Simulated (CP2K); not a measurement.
# C2H6F2Si (SMILES C[SiH2]C(F)F) at AM1

What is the energy difference between two shapes of C2H6F2Si at AM1? 

The results are computed with CP2K 2026.2.

3 further runs of the same task are left out: 1 that didn't finish, 2 set aside as unsound or not needed.

### Step 1. The system as given

C2H6F2Si: 11 atoms, total charge 0, spin state singlet. SMILES: `C[SiH2]C(F)F`. Geometry: relaxed at GFN2-xTB. This is one conformer, not always the lowest.

Bond lengths: C1–Si2 1.892 Å, Si2–C3 1.941 Å, C3–F4 1.365 Å, C3–F5 1.363 Å, C1–H6 1.086 Å, C1–H7 1.087 Å, C1–H8 1.087 Å, Si2–H9 1.465 Å, Si2–H10 1.462 Å, C3–H11 1.099 Å. Some angles: C1–Si2–C3 106.2°, Si2–C3–F4 110.6°, Si2–C3–F5 110.6°, F4–C3–F5 105.9°, C1–Si2–H9 113.3°, C1–Si2–H10 113.0°, C3–Si2–H9 105.2°, C3–Si2–H10 106.2°, Si2–C1–H6 110.9°, Si2–C1–H7 111.2°.

### Step 2. Energy and gradient at AM1

Input file job.inp:

```
&GLOBAL
 PROJECT job
 RUN_TYPE ENERGY_FORCE
 PRINT_LEVEL MEDIUM
&END

&FORCE_EVAL
 METHOD Quickstep
 &DFT
  CHARGE 0
  MULTIPLICITY 1
  ! Quickstep
  &QS
   METHOD AM1
   EPS_DEFAULT 1.0E-10
   &SE
    &COULOMB
     CUTOFF [angstrom] 50
     RC_RANGE [angstrom] 0
    &END
    &EXCHANGE
     CUTOFF [angstrom] 50
     RC_RANGE [angstrom] 0
    &END
   &END
  &END
  &POISSON
   PERIODIC NONE
   POISSON_SOLVER ANALYTIC
  &END
  ! SCF settings
  &SCF
   SCF_GUESS ATOMIC
   EPS_SCF 1.0E-06
   MAX_SCF 80
   ADDED_MOS 4
   &DIAGONALIZATION
    ALGORITHM STANDARD
   &END
   &MIXING
    METHOD DIRECT_P_MIXING
    ALPHA 0.4
   &END
  &END
  ! extra output
  &PRINT
   &MOMENTS
    PERIODIC F
    REFERENCE COM
    MAX_MOMENT 1
   &END
   &MO ON
    ENERGIES T
    OCCUPATION_NUMBERS T
    NDIGITS 6
    &EACH
     QS_SCF 0
    &END
    ADD_LAST NUMERIC
   &END
   &HIRSHFELD OFF
   &END
  &END
 &END
 &SUBSYS
  &CELL
   ABC [angstrom] 20.3 19.8 19.6
   PERIODIC NONE
  &END
  &COORD
   C     -1.472280     0.594600     0.246840
   Si     0.393940     0.482170     0.539550
   C      1.055640    -0.863280    -0.693010
   F      0.455890    -2.066730    -0.456120
   F      2.390530    -1.069420    -0.508290
   H     -1.925320     1.324250     0.911110
   H     -1.956310    -0.362170     0.427360
   H     -1.703070     0.891710    -0.773410
   H      1.110820     1.710610     0.188280
   H      0.733860     0.008570     1.880250
   H      0.916300    -0.650320    -1.762550
  &END
  &TOPOLOGY
   &CENTER_COORDINATES
   &END
  &END
 &END
 &PRINT
  &FORCES ON
  &END
 &END
&END
```

Launch:

```sh
$ OMP_NUM_THREADS=1 cp2k.psmp -i job.inp -o job.out
```

Log:

```text
CP2K| version string:                                       CP2K version 2026.2
[...]
 GLOBAL| Method name                                                        CP2K
[...]
 GLOBAL| Run type                                                   ENERGY_FORCE
[...]
                             - Atoms:                                         11
[...]
                             - Spherical basis functions:                     26
[...]
 Number of electrons:                                                         32
[...]
     1 P_Mix/Diag. 0.40E+00    0.0     0.81063301       -44.6315032947 -4.46E+01
[...]
    17 DIIS/Diag.  0.28E-06    0.0     0.00000083       -51.2135858224 -1.36E-11
  *** SCF run converged in    17 steps ***
  Core-core repulsion energy [eV]:                           2414.69794442927741
  Core Hamiltonian energy [eV]:                             -2266.08238184444917
  Two-electron integral energy [eV]:                        -3084.41621013522945
  Electronic energy [eV]:                                   -3808.29048691206435
  Total energy [eV]:                                        -1393.59254248278671
  Atomic reference energy [eV]:                              1388.30870926758325
  Heat of formation [kcal/mol]:                              -121.84809824898227
[...]
 SE_DIPOLE| Moment [Debye]          1.40736812      -2.10953463      -0.08313242
 SE_DIPOLE| Derivative [a.u.]       0.00000000       0.00000000       0.00000000
 ENERGY| Total FORCE_EVAL ( QS ) energy [hartree]            -51.213585822356215
 FORCES| Atomic forces [hartree/bohr]
 FORCES|   Atom     x               y               z               |f|
 FORCES|      1  3.41875298E-02  6.65395697E-04  6.85181606E-03   3.48737340E-02
 FORCES|      2 -1.60850817E-02 -1.51010527E-03 -1.04345245E-02   1.92325135E-02
 FORCES|      3 -7.96967927E-03  1.37352057E-02  1.03155782E-02   1.89362831E-02
 FORCES|      4 -1.84758269E-03 -1.88127360E-02  6.57459264E-03   2.00139418E-02
 FORCES|      5  1.86177712E-02 -9.15091629E-03  6.50524439E-03   2.17411793E-02
 FORCES|      6 -7.58894690E-03  1.39608216E-02  1.30738646E-02   2.05772347E-02
 FORCES|      7 -6.34740714E-03 -1.78374160E-02  3.60606594E-03   1.92734713E-02
 FORCES|      8 -1.60807251E-03  5.15941562E-03 -1.80297762E-02   1.88222819E-02
 FORCES|      9 -2.95251227E-03 -1.14110754E-03  2.39661698E-03   3.97029320E-03
 FORCES|     10 -1.40165663E-03  2.45764756E-03 -9.07200793E-04   2.97114223E-03
 FORCES|     11 -7.00436182E-03  1.24737950E-02 -1.99522772E-02   2.45509676E-02
 FORCES| Sum    -1.90125693E-15  2.33146835E-15  3.95516953E-16
 FORCES| Total atomic force                                       3.03429666E-15
[...]
```

Wall time 0.93 s (1 thread of AMD EPYC 7B13 (Zen 3), shared host); peak memory 0.18 GiB.

### Step 3. The distorted shape

Input file gas.inp:

```
&FORCE_EVAL
    METHOD Quickstep
    &DFT
        CHARGE 0
        MULTIPLICITY 1
        &QS
            METHOD AM1
            EPS_DEFAULT 1.0E-10
            &SE
                &COULOMB
                    CUTOFF [angstrom] 50
                    RC_RANGE [angstrom] 0
                &END COULOMB
                &EXCHANGE
                    CUTOFF [angstrom] 50
                    RC_RANGE [angstrom] 0
                &END EXCHANGE
            &END SE
        &END QS
        &POISSON
            PERIODIC NONE
            POISSON_SOLVER ANALYTIC
        &END POISSON
        &SCF
            SCF_GUESS ATOMIC
            EPS_SCF 1.0E-06
            MAX_SCF 80
            ADDED_MOS 4
            &DIAGONALIZATION
                ALGORITHM STANDARD
            &END DIAGONALIZATION
            &MIXING
                METHOD DIRECT_P_MIXING
                ALPHA 0.4
            &END MIXING
        &END SCF
        &PRINT
            &MOMENTS
                PERIODIC F
                REFERENCE COM
                MAX_MOMENT 1
            &END MOMENTS
            &MO ON
                ENERGIES T
                OCCUPATION_NUMBERS T
                NDIGITS 6
                &EACH
                    QS_SCF 0
                &END EACH
                ADD_LAST NUMERIC
            &END MO
            &HIRSHFELD OFF
            &END HIRSHFELD
        &END PRINT
    &END DFT
    &SUBSYS
        &CELL
            ABC [angstrom] 20.5 19.7 19.5
            PERIODIC NONE
        &END CELL
        &COORD
            C     -1.523178     0.586814     0.296742
            Si     0.334131     0.491646     0.507245
            C      1.075885    -0.876155    -0.707074
            F      0.364431    -2.057973    -0.386165
            F      2.452046    -1.088502    -0.500856
            H     -1.959989     1.250992     0.938692
            H     -2.009423    -0.368077     0.448225
            H     -1.749963     0.854080    -0.794224
            H      1.109672     1.654483     0.255893
            H      0.659529    -0.058109     1.796623
            H      0.901712    -0.640606    -1.721180
        &END COORD
        &TOPOLOGY
            &CENTER_COORDINATES
            &END CENTER_COORDINATES
        &END TOPOLOGY
    &END SUBSYS
    &PRINT
        &FORCES ON
        &END FORCES
    &END PRINT
&END FORCE_EVAL

&GLOBAL
    PROJECT gas
    RUN_TYPE ENERGY_FORCE
    PRINT_LEVEL MEDIUM
&END GLOBAL
```

Launch:

```sh
$ OMP_NUM_THREADS=1 cp2k.psmp -i gas.inp -o gas.out
```

Log:

```text
CP2K| version string:                                       CP2K version 2026.2
[...]
 GLOBAL| Method name                                                        CP2K
[...]
 GLOBAL| Run type                                                   ENERGY_FORCE
[...]
                             - Atoms:                                         11
[...]
                             - Spherical basis functions:                     26
[...]
 Number of electrons:                                                         32
[...]
     1 P_Mix/Diag. 0.40E+00    0.0     0.82465073       -44.6795953626 -4.47E+01
[...]
    17 DIIS/Diag.  0.25E-06    0.0     0.00000057       -51.1992546187 -2.17E-11
  *** SCF run converged in    17 steps ***
  Core-core repulsion energy [eV]:                           2386.45831578634125
  Core Hamiltonian energy [eV]:                             -2263.78422743084229
  Two-electron integral energy [eV]:                        -3031.75331790706923
  Electronic energy [eV]:                                   -3779.66088638437668
  Total energy [eV]:                                        -1393.20257059803566
  Atomic reference energy [eV]:                              1388.30870926758325
  Heat of formation [kcal/mol]:                              -112.85513223507286
[...]
 SE_DIPOLE| Moment [Debye]          1.55337803      -2.21306549       0.23057519
 SE_DIPOLE| Derivative [a.u.]       0.00000000       0.00000000       0.00000000
 ENERGY| Total FORCE_EVAL ( QS ) energy [hartree]            -51.199254618664831
 FORCES| Atomic forces [hartree/bohr]
 FORCES|   Atom     x               y               z               |f|
 FORCES|      1  4.99407418E-02 -2.29022816E-02 -6.27707335E-02   8.34191656E-02
 FORCES|      2 -1.23564260E-02 -1.87700896E-02 -7.18124723E-03   2.35916901E-02
 FORCES|      3  6.85849032E-03 -2.61123126E-02  6.12380154E-02   6.69252291E-02
 FORCES|      4  3.54753162E-02  2.46922036E-02 -1.05984424E-02   4.45031455E-02
 FORCES|      5 -4.50564779E-02 -5.08186224E-03 -2.93408098E-03   4.54369933E-02
 FORCES|      6 -2.88355746E-02  5.00340104E-02  4.13868892E-02   7.10476400E-02
 FORCES|      7 -6.44183013E-03 -2.44237890E-02  4.51308399E-03   2.56590446E-02
 FORCES|      8  1.66986202E-03  9.66019731E-04  1.56697077E-02   1.57880136E-02
 FORCES|      9  2.78504384E-03  1.36822667E-02 -2.25948577E-03   1.41444748E-02
 FORCES|     10  9.60702033E-04 -1.63753598E-04  8.96389775E-03   9.01671927E-03
 FORCES|     11 -4.99984757E-03  8.07958829E-03 -4.60276040E-02   4.69980697E-02
 FORCES| Sum    -2.33146835E-15  1.24900090E-15 -3.74700271E-16
 FORCES| Total atomic force                                       2.67135700E-15
[...]
```

It took 0.93 s on 1 thread of AMD EPYC 7B13 (Zen 3), shared host; peak memory 0.19 GiB.

### Step 4. What came out

Level: AM1.

| quantity | value |
| --- | --- |
| first shape: total energy | -51.21359 Eh |
| first shape: dipole moment | 2.54 D |
| first shape: HOMO energy | -10.73 eV |
| first shape: LUMO energy | 0.29 eV |
| first shape: HOMO–LUMO gap | 11.02 eV |
| first shape: heat of formation at this unrelaxed shape | -121.8 kcal/mol |
| first shape: largest force on an atom | 1.793 eV/Å |
| distorted shape: total energy | -51.19925 Eh |
| distorted shape: dipole moment | 2.71 D |
| distorted shape: HOMO energy | -10.76 eV |
| distorted shape: LUMO energy | 0.25 eV |
| distorted shape: HOMO–LUMO gap | 11.01 eV |
| distorted shape: heat of formation at this unrelaxed shape | -112.9 kcal/mol |
| distorted shape: largest force on an atom | 4.290 eV/Å |
| energy change with the atoms displaced | 0.390 eV |

With the atoms displaced the energy rises by 0.39 eV (37.6 kJ/mol). The first shape isn't relaxed at this level, so the change isn't measured from a minimum. The largest force (first shape) is 1.79 eV/Å: the shape isn't a stationary point for this species at this level.
